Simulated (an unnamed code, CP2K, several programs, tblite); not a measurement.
Energy against volume for an ordered 4-atom cell of Ca2SeO on the rocksalt lattice (P4/mmm), at fixed shape and fractional coordinates, computed by several methods (PBE and r2SCAN, where shown, with plane waves in the unnamed code); the cell shown is that of r2SCAN. With free coordinates or axes held, a curve is too stiff, and on another method's shape its minimum isn't the method's own volume. It is tetragonal, P4/mmm (No. 123); conventional cell a = 3.883 Å, c = 5.494 Å, 20.71 Å³ an atom. O is surrounded by 6 Ca at 2.75 Å; Ca is surrounded by 4 Se at 2.75 Å and 2 O at 2.75 Å; Se is surrounded by 6 Ca at 2.75 Å; Ca is surrounded by 4 O at 2.75 Å and 2 Se at 2.75 Å. (Calculated; spin-unpolarised; the phase may be known or hypothetical.) Energies count from each curve's lowest point; fits are third-order Birch-Murnaghan.

```cif
data_structure
_symmetry_space_group_name_H-M 'P4/mmm'
_symmetry_Int_Tables_number 123
_cell_length_a 3.8829
_cell_length_b 3.8829
_cell_length_c 5.4945
_cell_angle_alpha 90.000
_cell_angle_beta 90.000
_cell_angle_gamma 90.000
_cell_volume 82.84
loop_
_atom_site_label
_atom_site_type_symbol
_atom_site_symmetry_multiplicity
_atom_site_Wyckoff_symbol
_atom_site_fract_x
_atom_site_fract_y
_atom_site_fract_z
_atom_site_occupancy
O1 O 1 a 0.00000 0.00000 0.00000 1
Ca1 Ca 1 b 0.00000 0.00000 0.50000 1
Se1 Se 1 d 0.50000 0.50000 0.50000 1
Ca2 Ca 1 c 0.50000 0.50000 0.00000 1
```

light PBE (260 eV, its own mesh), on the shape of the cell shown:
```
V (Å³/atom)  E (meV/atom)
     19.053         49.64
     19.881         19.77
     20.709         20.74
     21.538          0.00
     22.366         26.18
     23.195         61.80
```
The points scatter about a smooth fit, as a low cutoff and a light mesh can make them, so no fit is quoted.

GFN1-xTB (tblite), on the shape of the cell shown, as a cluster of 72 atoms at the zone centre:
```tsv
V (Å³/atom)	E (meV/atom)
18.224	0.00
19.467	36.79
20.709	97.98
21.952	174.10
23.195	259.19
```
This method gives a far smaller gap than DFT in a full basis, or none.
The lowest point is an end point, so the minimum isn't bracketed.

PBE/DZVP (CP2K), on the shape of the cell shown:
```csv
V (Å³/atom),E (meV/atom)
18.224,109.43
19.467,34.30
20.709,1.35
21.952,0.00
23.195,22.86
```
V₀ = 21.37 Å³ an atom and B₀ = 60 GPa.

Task: PBE, on the shape of its own relaxed cell, gives

| V (Å³/atom) | E (meV/atom) |
| --- | --- |
| 19.781 | 16.16 |
| 20.412 | 3.86 |
| 21.044 | 0.00 |
| 21.675 | 3.36 |
| 22.306 | 12.93 |

What equilibrium volume and bulk modulus follow?

Result: V₀ = 21.05 Å³ an atom and B₀ = 61 GPa.

PBE/SZV (CP2K), on the shape of the cell shown:
```tsv
V (Å³/atom)	E (meV/atom)
18.224	467.72
19.467	272.21
20.709	139.26
21.952	51.84
23.195	0.00
```
The lowest point is an end point, so the minimum isn't bracketed.

The runs are scalar-relativistic, without spin-orbit coupling.

Wall times, where recorded: PBE single point in the unnamed code (11 runs, 4 atoms), 0.64 to 2.4 s each on 2 threads. They ran on Arm Neoverse V1. Each time covers all that its run computed. The hosts were shared, and the unnamed code was a development build.
